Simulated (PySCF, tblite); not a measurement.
# C6H15Ga: geometry, infrared bands and NMR shifts

Wanted: the infrared bands and NMR shifts of C6H15Ga (`C[CH2][Ga]([CH3])[CH](C)C`), by calculation.

Computed with tblite 0.8.0 and PySCF 2.14.0, with density-fitted response routines of our own, on a single molecule in the gas phase. Atoms are numbered from 0 throughout.

## (1) The molecule as given

22 atoms, charge 0, multiplicity 1; geometry from: force field or distance geometry start.

Bonds of the start (Å): C0–C1 1.51, C1–Ga2 1.93, Ga2–C3 2.10, Ga2–C4 2.06, C4–C5 1.49, C4–C6 1.53, C0–H7 1.11, C0–H8 1.10, C0–H9 1.12, C1–H10 1.11, C1–H11 1.11, C3–H12 1.12, C3–H13 1.09, C3–H14 1.10, C4–H15 1.12, C5–H16 1.12, C5–H17 1.11, C5–H18 1.10, C6–H19 1.11, C6–H20 1.10, C6–H21 1.12.

## (2) Geometry optimisation with GFN2-xTB

The job: settings as JSON, then the geometry in Å.

```
{"job": {"kind": "relax", "xc": "GFN2-xTB", "basis": "xTB"}, "charge": 0, "multiplicity": 1}
C      3.309000     0.644500     0.217400
C      1.894100     0.320100    -0.210900
Ga     0.488000    -0.432600     0.879100
C      0.079700    -2.456700     0.507900
C     -1.273100     0.588400     0.576800
C     -2.331500     0.630700     1.620900
C     -1.892800     0.525100    -0.825200
H      4.082700     0.099400    -0.354700
H      3.511100     0.500900     1.289200
H      3.475700     1.732500     0.013600
H      1.427300     1.278600    -0.526300
H      1.848600    -0.417300    -1.043600
H     -0.555200    -2.994300     1.261200
H     -0.398100    -2.357700    -0.470400
H      1.116000    -2.815200     0.477700
H     -0.732600     1.572300     0.635600
H     -2.759800     1.666800     1.651000
H     -1.878400     0.366500     2.599700
H     -3.185500    -0.039500     1.441400
H     -1.257400     1.071300    -1.548800
H     -2.097500    -0.509000    -1.137800
H     -2.881000     1.044700    -0.722700
```

Command:

```
$ OMP_NUM_THREADS=1 python probes_run.py task.json out
```

The driver reads the jobs from task.json and runs them one after another.

Log:

```text
step      E/eV     max force
  0    -587.27762    2.603
  1    -587.54712    1.622
  2    -587.70632    0.707
  3    -587.78363    0.602
  4    -587.86821    0.986
  5    -587.94605    0.959
  6    -588.01773    0.646
  7    -588.07417    0.750
  8    -588.11743    0.635
  9    -588.14609    0.422
 10    -588.16851    0.293
 11    -588.18806    0.299
 12    -588.20421    0.344
 13    -588.21905    0.367
 14    -588.23643    0.388
 15    -588.25560    0.315
 16    -588.27380    0.445
 17    -588.28922    0.355
 18    -588.30174    0.257
 19    -588.31487    0.246
 20    -588.33069    0.372
 21    -588.34555    0.371
 22    -588.35677    0.206
 23    -588.36552    0.229
 24    -588.37320    0.242
 25    -588.38088    0.287
 26    -588.38880    0.216
 27    -588.39688    0.253
 28    -588.40641    0.288
 29    -588.41778    0.297
 30    -588.42844    0.357
 31    -588.43735    0.234
 32    -588.44920    0.270
 33    -588.46094    0.237
 34    -588.46863    0.198
 35    -588.47627    0.159
 36    -588.48280    0.192
 37    -588.48861    0.183
 38    -588.49362    0.132
 39    -588.49771    0.117
 40    -588.50104    0.107
 41    -588.50395    0.113
 42    -588.50666    0.119
 43    -588.50961    0.138
 44    -588.51369    0.163
 45    -588.52054    0.203
 46    -588.52881    0.215
 47    -588.53610    0.209
 48    -588.54440    0.202
 49    -588.55230    0.215
 50    -588.55959    0.198
 51    -588.56477    0.146
 52    -588.56770    0.128
 53    -588.56922    0.171
 54    -588.57154    0.108
 55    -588.57418    0.094
 56    -588.57722    0.121
 57    -588.58102    0.149
 58    -588.58509    0.162
 59    -588.59016    0.192
 60    -588.59716    0.194
 61    -588.60483    0.212
 62    -588.61478    0.247
 63    -588.62416    0.200
 64    -588.62637    0.285
 65    -588.63304    0.210
 66    -588.63644    0.129
 67    -588.63929    0.099
 68    -588.64369    0.096
 69    -588.64575    0.103
 70    -588.64783    0.096
 71    -588.64981    0.084
 72    -588.65140    0.076
 73    -588.65230    0.066
 74    -588.65296    0.063
 75    -588.65364    0.063
 76    -588.65443    0.065
 77    -588.65530    0.071
 78    -588.65621    0.074
 79    -588.65726    0.092
 80    -588.65853    0.084
 81    -588.66002    0.091
 82    -588.66141    0.067
 83    -588.66251    0.076
 84    -588.66344    0.075
 85    -588.66444    0.084
 86    -588.66550    0.082
 87    -588.66659    0.073
 88    -588.66764    0.070
 89    -588.66861    0.082
 90    -588.66961    0.070
 91    -588.67066    0.059
 92    -588.67146    0.044
 93    -588.67202    0.045
 94    -588.67250    0.046
 95    -588.67290    0.042
 96    -588.67325    0.043
 97    -588.67356    0.045
 98    -588.67384    0.038
 99    -588.67409    0.034
100    -588.67430    0.032
101    -588.67448    0.028
102    -588.67468    0.028
103    -588.67492    0.030
104    -588.67518    0.036
105    -588.67542    0.034
106    -588.67563    0.037
107    -588.67580    0.030
108    -588.67596    0.029
109    -588.67608    0.026
110    -588.67619    0.021
111    -588.67630    0.024
112    -588.67646    0.032
113    -588.67666    0.041
114    -588.67687    0.044
115    -588.67708    0.041
116    -588.67729    0.029
117    -588.67752    0.034
118    -588.67774    0.033
119    -588.67793    0.029
120    -588.67807    0.025
121    -588.67821    0.027
122    -588.67838    0.028
123    -588.67851    0.022
124    -588.67860    0.019
125    -588.67865    0.015
126    -588.67869    0.014
127    -588.67873    0.011
128    -588.67876    0.012
129    -588.67879    0.012
130    -588.67881    0.011
131    -588.67886    0.013
132    -588.67892    0.014
133    -588.67899    0.018
134    -588.67906    0.020
135    -588.67912    0.020
136    -588.67920    0.017
137    -588.67931    0.023
138    -588.67949    0.028
139    -588.67970    0.033
140    -588.67994    0.039
141    -588.68022    0.039
142    -588.68058    0.043
143    -588.68109    0.056
144    -588.68151    0.070
145    -588.68184    0.059
146    -588.68239    0.040
147    -588.68267    0.033
148    -588.68285    0.035
149    -588.68303    0.026
150    -588.68322    0.024
151    -588.68335    0.022
152    -588.68347    0.027
153    -588.68360    0.030
154    -588.68375    0.037
155    -588.68397    0.029
156    -588.68420    0.024
157    -588.68432    0.020
158    -588.68443    0.019
159    -588.68450    0.018
160    -588.68457    0.021
161    -588.68465    0.022
162    -588.68474    0.021
163    -588.68484    0.020
164    -588.68495    0.019
165    -588.68507    0.022
166    -588.68515    0.023
167    -588.68527    0.022
168    -588.68538    0.025
169    -588.68551    0.025
170    -588.68563    0.027
171    -588.68578    0.028
172    -588.68599    0.029
173    -588.68624    0.032
174    -588.68645    0.025
175    -588.68661    0.023
176    -588.68673    0.029
177    -588.68686    0.030
178    -588.68701    0.023
179    -588.68713    0.019
180    -588.68722    0.020
181    -588.68728    0.018
182    -588.68734    0.019
183    -588.68739    0.020
184    -588.68745    0.016
185    -588.68751    0.017
186    -588.68757    0.017
187    -588.68763    0.016
188    -588.68770    0.019
189    -588.68780    0.026
190    -588.68792    0.042
191    -588.68806    0.045
192    -588.68830    0.035
193    -588.68850    0.028
194    -588.68876    0.062
195    -588.68911    0.051
196    -588.68930    0.093
197    -588.68970    0.030
198    -588.68993    0.030
199    -588.69008    0.123
200    -588.69051    0.046
201    -588.69073    0.036
202    -588.69005    0.194
203    -588.69110    0.017
204    -588.69125    0.018
205    -588.69085    0.148
206    -588.69148    0.017
207    -588.69157    0.020
208    -588.69167    0.070
209    -588.69176    0.023
210    -588.69180    0.017
211    -588.69186    0.016
212    -588.69188    0.019
213    -588.69191    0.010
214    -588.69195    0.011
215    -588.69200    0.017
216    -588.69204    0.019
217    -588.69212    0.023
218    -588.69224    0.022
219    -588.69241    0.026
220    -588.69251    0.072
221    -588.69278    0.038
222    -588.69303    0.037
223    -588.69179    0.231
224    -588.69369    0.053
225    -588.69407    0.033
226    -588.68946    0.369
227    -588.69455    0.030
228    -588.69489    0.029
229    -588.69234    0.315
230    -588.69558    0.024
231    -588.69597    0.032
232    -588.69490    0.251
233    -588.69666    0.043
234    -588.69698    0.053
235    -588.69711    0.188
236    -588.69793    0.063
237    -588.69833    0.059
238    -588.69949    0.146
239    -588.70032    0.030
240    -588.70090    0.033
241    -588.70025    0.206
242    -588.70196    0.040
243    -588.70246    0.038
244    -588.70077    0.263
245    -588.70342    0.038
246    -588.70383    0.039
247    -588.70340    0.185
248    -588.70463    0.039
249    -588.70491    0.039
250    -588.70498    0.150
251    -588.70583    0.052
252    -588.70614    0.040
253    -588.70677    0.067
254    -588.70722    0.069
255    -588.70781    0.048
256    -588.70815    0.067
257    -588.70856    0.045
258    -588.70901    0.056
259    -588.70934    0.048
260    -588.70957    0.060
261    -588.70990    0.026
262    -588.71006    0.052
263    -588.71026    0.030
264    -588.71041    0.020
265    -588.71060    0.038
266    -588.71067    0.026
267    -588.71072    0.018
268    -588.71080    0.018
269    -588.71087    0.021
270    -588.71094    0.017
271    -588.71100    0.019
272    -588.71106    0.013
273    -588.71111    0.016
274    -588.71116    0.017
275    -588.71121    0.014
276    -588.71125    0.012
277    -588.71128    0.012
278    -588.71131    0.013
279    -588.71134    0.012
280    -588.71137    0.013
281    -588.71139    0.013
282    -588.71142    0.011
283    -588.71144    0.009
```

Relaxation path: (not every step is listed)

| step | energy from step 0 (eV) | largest force (eV/Å) |
| --- | --- | --- |
| 0 | 0.0000 | 2.6034 |
| 1 | -0.2695 | 1.6221 |
| 2 | -0.4287 | 0.7075 |
| 3 | -0.5060 | 0.6021 |
| 4 | -0.5906 | 0.9861 |
| 5 | -0.6684 | 0.9586 |
| 6 | -0.7401 | 0.6460 |
| 7 | -0.7966 | 0.7499 |
| 8 | -0.8398 | 0.6347 |
| 35 | -1.1987 | 0.1587 |
| 62 | -1.3372 | 0.2474 |
| 89 | -1.3910 | 0.0816 |
| 116 | -1.3997 | 0.0290 |
| 143 | -1.4035 | 0.0559 |
| 170 | -1.4080 | 0.0266 |
| 197 | -1.4121 | 0.0303 |
| 224 | -1.4161 | 0.0532 |
| 251 | -1.4282 | 0.0522 |
| 278 | -1.4337 | 0.0129 |
| 279 | -1.4337 | 0.0116 |
| 280 | -1.4338 | 0.0133 |
| 281 | -1.4338 | 0.0127 |
| 282 | -1.4338 | 0.0107 |
| 283 | -1.4338 | 0.0088 |

Close pairs (by a distance rule), those that changed most:

| bond | before (Å) | after (Å) | change (Å) |
| --- | --- | --- | --- |
| C1–Ga2 | 1.932 | 2.080 | +0.148 |
| C4–C5 | 1.487 | 1.529 | +0.042 |
| Ga2–C3 | 2.098 | 2.058 | -0.040 |
| Ga2–C4 | 2.058 | 2.096 | +0.038 |
| C5–H16 | 1.122 | 1.092 | -0.030 |
| C6–H21 | 1.121 | 1.092 | -0.029 |
| C3–H12 | 1.122 | 1.093 | -0.029 |
| C0–H9 | 1.119 | 1.091 | -0.028 |

The end geometry stands in the next job.

## (3) Infrared spectrum with GFN2-xTB

The job: settings as JSON, then the geometry in Å.

```
{"job": {"kind": "ir", "xc": "GFN2-xTB", "basis": "xTB"}, "charge": 0, "multiplicity": 1}
C      3.202274     0.001525    -0.168981
C      1.884710     0.731073    -0.444733
Ga     0.305749    -0.146978     0.585177
C      0.603604    -1.926311     1.575751
C     -1.576881     0.772451     0.525205
C     -2.655061    -0.188194     1.029235
C     -1.865746     1.233392    -0.906777
H      3.119143    -1.053360    -0.438062
H      3.459259     0.057638     0.890287
H      4.025591     0.433833    -0.740488
H      1.980486     1.787579    -0.163630
H      1.680783     0.721330    -1.522992
H      1.593191    -1.956500     2.038874
H     -0.143597    -2.091195     2.356101
H      0.544500    -2.768432     0.879698
H     -1.586466     1.664271     1.169301
H     -3.644800     0.270991     0.985041
H     -2.457141    -0.473549     2.064224
H     -2.674016    -1.096440     0.423311
H     -1.070598     1.893992    -1.260845
H     -1.923536     0.376839    -1.581219
H     -2.811857     1.775434    -0.963337
```

Log:

```text
mode    cm-1     km/mol
  1      -8.8      0.05
  2      27.3      0.08
  3      43.6      0.02
  4      73.1      0.38
  5      92.3      0.12
  6     119.7      0.85
  7     173.7      2.92
  8     196.4      8.08
  9     208.2      2.89
 10     213.7      6.90
 11     222.6      3.35
 12     246.9     10.62
 13     363.1      6.14
 14     408.7      2.21
 15     464.7     47.08
 16     492.1     92.46
 17     554.4      3.32
 18     593.1    100.28
 19     611.4     94.67
 20     904.4      4.04
 21     912.0      1.29
 22     930.2      4.21
 23     973.4      9.46
 24     977.0      9.38
 25     982.6      2.24
 26    1040.6      5.90
 27    1114.3      0.35
 28    1152.4     11.55
 29    1203.8     19.89
 30    1212.1     23.19
 31    1221.0      6.93
 32    1260.9      1.20
 33    1303.5      0.47
 34    1397.8      0.68
 35    1406.1      0.37
 36    1408.7      1.28
 37    1449.6      0.39
 38    1458.8      0.20
 39    1462.5      0.51
 40    1484.6      0.12
 41    1493.8      1.68
 42    1496.4      2.63
 43    1496.9      1.27
 44    1500.3      2.04
 45    1501.5      3.12
 46    2849.3     69.64
 47    2880.6     54.80
 48    2896.6     44.36
 49    2933.6     30.54
 50    2945.7     15.05
 51    2948.6     42.74
 52    2963.7     15.93
 53    2967.2     42.88
 54    2969.9    115.70
 55    2973.1     66.18
 56    2973.4     50.71
 57    2977.0     48.67
 58    2980.2     57.41
 59    2982.2     30.64
 60    2986.9     38.02
```

Which atoms move in the most intense modes:

```csv
cm⁻¹,km/mol,atoms
492,92.5,"C3 48 %, Ga2 25 %"
593,100.3,"H14 22 %, H11 18 %, H10 18 %, H12 14 %"
611,94.7,"H13 43 %, H12 30 %, C3 17 %"
2849,69.6,H15 93 %
2881,54.8,"H10 48 %, H11 43 %"
2970,115.7,"H21 44 %, H20 30 %, H16 12 %"
2973,66.2,"H18 37 %, H17 21 %, H16 13 %"
2980,57.4,"H20 52 %, H21 28 %"
```

## (4) NMR shieldings: PBE0/pcSseg-1

Same as in step 3 but for these lines:

```diff
@@ -1,2 +1,2 @@
-{"job": {"kind": "ir", "xc": "GFN2-xTB", "basis": "xTB"}, "charge": 0, "multiplicity": 1}
+{"job": {"kind": "nmr", "xc": "PBE0", "basis": "pcSseg-1"}, "charge": 0, "multiplicity": 1}
 C      3.202274     0.001525    -0.168981
```

With the program's defaults for keys left out, this is: GIAO PBE0/pcSseg-1 NMR shielding, non-relativistic, gas phase.

Log:

```text
coarse grid: 75576 points
cycle   1  E = -2161.5795938543  dE = -4.384e-01  |g| = 1.086e+00  |ddm| = 4.004e+00
cycle   2  E = -2161.4887173597  dE =  9.088e-02  |g| = 1.306e+00  |ddm| = 1.458e+00
cycle   3  E = -2161.7278783055  dE = -2.392e-01  |g| = 7.898e-02  |ddm| = 8.942e-01
cycle   4  E = -2161.7285222970  dE = -6.440e-04  |g| = 3.229e-02  |ddm| = 7.403e-02
cycle   5  E = -2161.7287590286  dE = -2.367e-04  |g| = 6.203e-03  |ddm| = 2.954e-02
cycle   6  E = -2161.7287682679  dE = -9.239e-06  |g| = 2.009e-03  |ddm| = 7.803e-03
final grid: 161120 points
cycle   7  E = -2161.7287800482  dE =  8.776e-07  |g| = 2.768e-03  |ddm| = 4.871e-03
cycle   8  E = -2161.7287777667  dE =  2.282e-06  |g| = 4.051e-03  |ddm| = 6.509e-03
cycle   9  E = -2161.7287820698  dE = -4.303e-06  |g| = 1.894e-04  |ddm| = 3.853e-03
cycle  10  E = -2161.7287820787  dE = -8.887e-09  |g| = 3.763e-05  |ddm| = 1.957e-04
cycle  11  E = -2161.7287820789  dE = -2.101e-10  |g| = 3.138e-06  |ddm| = 2.732e-05
converged SCF energy = -2161.7287820789

GIAO shielding tensors (ppm)
atom      isotropic    diamagn.    paramagn.     s11        s22        s33       span
  0 C      172.613     245.346     -72.733    163.798    169.163    184.877     21.080
  1 C      167.949     253.507     -85.558    150.976    171.782    181.088     30.112
  2 Ga    1060.368    2640.035   -1579.667    912.679   1013.371   1255.054    342.375
  3 C      188.633     253.596     -64.963    166.712    193.546    205.641     38.929
  4 C      153.826     251.924     -98.098    135.024    155.339    171.115     36.091
  5 C      162.798     247.393     -84.595    148.459    157.124    182.810     34.351
  6 C      164.523     249.233     -84.710    148.639    160.650    184.280     35.641
  7 H       30.298      30.247       0.051     25.524     29.784     35.586     10.061
  8 H       30.355      29.604       0.751     26.012     29.000     36.053     10.040
  9 H       30.078      27.145       2.933     24.513     27.759     37.962     13.449
 10 H       30.594      32.905      -2.311     25.381     30.419     35.981     10.600
 11 H       30.564      33.558      -2.994     25.293     30.574     35.825     10.532
 12 H       31.048      30.721       0.327     25.706     29.479     37.960     12.254
 13 H       30.992      31.182      -0.189     25.664     29.553     37.760     12.096
 14 H       31.655      31.323       0.332     27.724     27.950     39.291     11.567
 15 H       30.348      33.555      -3.207     26.860     29.053     35.131      8.271
 16 H       30.336      29.141       1.195     25.889     27.845     37.274     11.385
 17 H       29.816      30.709      -0.894     24.849     28.841     35.757     10.908
 18 H       30.522      31.370      -0.848     26.657     29.595     35.312      8.655
 19 H       29.926      32.451      -2.525     24.340     29.846     35.592     11.252
 20 H       30.788      32.447      -1.659     27.249     29.222     35.892      8.644
 21 H       30.320      30.205       0.116     26.107     27.534     37.320     11.212
```

Wall time 77 s (1 thread of Arm Neoverse N1, shared host); peak memory 0.91 GiB.

The references, computed at this level on geometries of the same kind, shield at (ppm): 1H TMS 31.72, 13C TMS 186.9. Their shielding less the atom's gives the shift. The references are single molecules in the gas phase. Atoms listed in one row are averaged.

```
                       atoms                               environment  σ (ppm)  δ (ppm)
                          C4                       sp3 CH bonded to Ga    153.8     33.1
                      C5, C6                             methyl carbon    163.7     23.3
                          C1                      sp3 CH2 bonded to Ga    167.9     19.0
                          C0                             methyl carbon    172.6     14.3
                          C3                methyl carbon bonded to Ga    188.6     -1.7
                  H7, H8, H9               hydrogen on a methyl carbon    30.24     1.47
H16, H17, H18, H19, H20, H21               hydrogen on a methyl carbon    30.28     1.43
                         H15        hydrogen on an sp3 CH bonded to Ga    30.35     1.37
                    H10, H11       hydrogen on an sp3 CH2 bonded to Ga    30.58     1.14
               H12, H13, H14  hydrogen on a methyl carbon bonded to Ga    31.23     0.49
                         Ga2                          Ga bonded to 3 C     1060        –
```

Charges from the same density, by scheme (e):

```csv
atoms,Mulliken,IAO,Hirshfeld,ESP fit
C0,-0.26,-0.40,-0.13,-0.18
C1,-0.65,-0.53,-0.19,-0.03
Ga2,0.96,0.77,0.50,0.46
C3,-0.67,-0.71,-0.25,-0.39
C4,-0.68,-0.35,-0.13,0.14
"C5, C6",-0.22,-0.40,-0.13,-0.38
```

Mayer bond orders: C0–C1 1.03, C1–Ga2 0.83, Ga2–C3 0.88, Ga2–C4 0.78, C4–C5 1.01, C4–C6 1.02.

## (5) Summary of results

```
                                                               quantity                             value
                              strongest single infrared mode (GFN2-xTB)             2970 cm⁻¹, 116 km/mol
                                           zero-point energy (GFN2-xTB)                    117.3 kcal/mol
13C shifts against TMS (PBE0/pcSseg-1, means over atoms taken as alike)  33.1, 23.3, 19.0, 14.3, -1.7 ppm
 1H shifts against TMS (PBE0/pcSseg-1, means over atoms taken as alike)  1.47, 1.43, 1.37, 1.14, 0.49 ppm
                                       shieldings of Ga (PBE0/pcSseg-1)                    Ga2 1060.4 ppm
```

Relaxing lowered the energy by 1.434 eV in 283 steps; the close pair that moved most is C1–Ga2, from 1.932 to 2.080 Å. The lowest mode is slightly imaginary (9i cm⁻¹), a soft motion within the noise of the Hessian, so the minimum is not strictly shown. GFN2-xTB is a fitted tight-binding method: band positions and strengths are rough. Its intensities can rank the bands wrongly. At PBE0/pcSseg-1: The widest tensor belongs to Ga2: span 342 ppm, with a paramagnetic part of -1580 ppm. Spin-orbit coupling is left out, which matters for shieldings and couplings at and beside the heavy atoms.
